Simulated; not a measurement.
**H on a Sc(100) slab cut from the P6_3/mmc phase: a line through an energy map**

Program: an electronic-structure code. Level of theory: DFT PBE, scalar-relativistic, plane waves, PAW. These are calculated values, not measurements.

### 1 The system as given

Symmetry: Pm, No. 6, monoclinic system. The conventional cell has a = 6.639 Å, b = 5.163 Å, c = 19.113 Å, α = 90.00°, β = 90.00°, γ = 90.00°. Sc (site symmetry m) has 8 Sc at 3.08 to 3.32 Å as nearest neighbours. Around Sc (site symmetry m) lie 10 Sc at 3.06 to 3.32 Å. Around Sc (site symmetry m) lie 1 H at 1.88 Å. Around Sc (site symmetry m) lie 8 Sc at 3.13 to 3.32 Å and 1 H at 3.44 Å.

Structure file:

```
CELL_PARAMETERS angstrom
6.63895 0.00000 0.00000
0.00000 5.16262 0.00000
0.00000 0.00000 19.11329
ATOMIC_POSITIONS crystal
Sc 0.00000 0.75000 0.20928
Sc 0.50000 0.75000 0.20928
Sc 0.25000 0.25000 0.25941
Sc 0.75000 0.25000 0.25941
Sc 0.25000 0.75000 0.34529
Sc 0.75000 0.75000 0.34529
Sc 0.00000 0.25000 0.39832
Sc 0.50000 0.25000 0.39832
H 0.06250 0.25000 0.49448
```

This is the start of the line's first point, built on a substrate relaxed beforehand with the same method.

### 2 What is varied

Atoms count from 1 in the order of the input.

H is moved over the surface cell; relaxed at each place: the height of the adsorbate's atoms; substrate rigid; the origin of the map has the adsorbate above Sc7.

First coordinate, position of H9 along the first surface vector, from above Sc7: 8 values from 0.000 to 0.875, periodic. Second coordinate, position of H9 along the second surface vector, from above Sc7: 8 values from 0.000 to 0.875, periodic.

Relaxed at each point: the height of the adsorbate's atoms; substrate rigid. Points are written as (first, second).

The two vectors of the plane (Å): (3.320, 0.000, 0.000); (0.000, 5.163, 0.000).

### 3 Grid point (1/8, 0/8) of the map's two axes

Contents of input.yaml:

```yaml
crystal:
  lattice:
    - [6.6389479791, 0.0, 0.0]
    - [0.0, 5.1626219083, 0.0]
    - [0.0, 0.0, 19.1132872497]
  atoms:
    - { symbol: Sc, position: [0.0, 0.75, 0.2092784955] }
    - { symbol: Sc, position: [0.5, 0.75, 0.2092784955] }
    - { symbol: Sc, position: [0.25, 0.25, 0.2594137541] }
    - { symbol: Sc, position: [0.75, 0.25, 0.2594137541] }
    - { symbol: Sc, position: [0.25, 0.75, 0.3452852846] }
    - { symbol: Sc, position: [0.75, 0.75, 0.3452852846] }
    - { symbol: Sc, position: [0.0, 0.25, 0.3983243254] }
    - { symbol: Sc, position: [0.5, 0.25, 0.3983243254] }
    - { symbol: H, position: [0.0625, 0.25, 0.4944763236] }
basis:
  ecutwfc: 420
kpoints:
  mp_grid: { grid: [4, 5, 1] }
hamiltonian:
  xc: pbe
scf:
  occupations: { method: gaussian, width: 0.1 }
output:
  forces: true
  eigenvalues: true
relax:
  adjacent_minimum: "off"
  f_tol: 0.025
  max_steps: 16
  constraints: [{ sites: [0, 1, 2, 3, 4, 5, 6, 7] }, { sites: [8], fix: xy }]
efield:
  axis: 3
  dipole_correction: true
  ramp_width: 0.04
```

Run with:

```
$ dft run input.yaml --threads 4 --pin off --max-ram 12288MiB --backend cpu --events-out ev --progress --plain --runs-dir out
```

Q: Estimate wall time and peak memory on 4 threads of Intel Xeon Platinum 8175M at 2.50GHz (Skylake/Cascade Lake), shared host.

About 15 s, with a peak of 1.3 GiB.
